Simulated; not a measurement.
# CaCl2: the cost of one run

Computed with an electronic-structure code (DFT PBE, scalar-relativistic, plane waves, PAW, unless a step names another level, unless a step's input says otherwise).

1 further run of the same task is left out (set aside as unsound or not needed).

### Step 1. The structure to begin with

Symmetry: P4_2/mmc, No. 131, tetragonal system. The conventional cell has a = 4.504 Å, b = 4.504 Å, c = 14.539 Å, α = 90.00°, β = 90.00°, γ = 90.00°. Ca (site symmetry -4m2) has 4 Cl at 2.63 Å as nearest neighbours. Cl (site symmetry 2mm) is surrounded by 2 Ca at 2.63 Å.

Structure file:

```cif
data_structure
_symmetry_space_group_name_H-M 'P4_2/mmc'
_symmetry_Int_Tables_number 131
_cell_length_a 4.5040
_cell_length_b 4.5040
_cell_length_c 14.5392
_cell_angle_alpha 90.000
_cell_angle_beta 90.000
_cell_angle_gamma 90.000
_cell_volume 294.94
loop_
_atom_site_label
_atom_site_type_symbol
_atom_site_symmetry_multiplicity
_atom_site_Wyckoff_symbol
_atom_site_fract_x
_atom_site_fract_y
_atom_site_fract_z
_atom_site_occupancy
Ca1 Ca 2 e 0.00000 0.00000 0.75000 1
Cl1 Cl 4 i 0.00000 0.50000 0.84336 1
```

The cell was relaxed beforehand at this level, from a database cell with other species swapped in; it needn't be the stable form of this composition. At a tolerance of 0.02 Å it has space group P4_2/mmc (No. 131); it has 49.16 Å³/atom, an uncorrected energy of -2.26 eV/atom over the elements and, on its mesh, gap 5.30 eV.

### Step 2. Band edges anywhere in the zone

File input.yaml:

```yaml
crystal:
  lattice:
    - [4.5040152092, 0.0, 0.0]
    - [0.0, 4.5040152092, 0.0]
    - [0.0, 0.0, 14.539150405]
  atoms:
    - { symbol: Ca, position: [0.0, 0.0, 0.75] }
    - { symbol: Ca, position: [0.0, 0.0, 0.25] }
    - { symbol: Cl, position: [0.0, 0.5, 0.8433623972] }
    - { symbol: Cl, position: [0.5, 0.0, 0.3433623972] }
    - { symbol: Cl, position: [0.5, 0.0, 0.6566376028] }
    - { symbol: Cl, position: [0.0, 0.5, 0.1566376028] }
basis:
  ecutwfc: 420
kpoints:
  mp_grid: { grid: [6, 6, 2] }
  band_path: { path: [VBM, CBM], npoints: 2 }
hamiltonian:
  xc: pbe
scf:
  occupations: { method: gaussian, width: 0.02 }
output:
  forces: false
  stress: false
  eigenvalues: true
checkpoint:
  read: start.run
  write: ck
  compress: false
  write_wavefunctions: false
  write_every: 100000
```

Run with:

```console
$ dft run input.yaml --threads 1 --pin off --max-ram 2048MiB --backend cpu --events-out ev --progress --plain --runs-dir out
```

What time and memory should one allow on 1 thread of Arm Neoverse V2, shared host?

About 43 s, with a peak of 0.53 GiB.
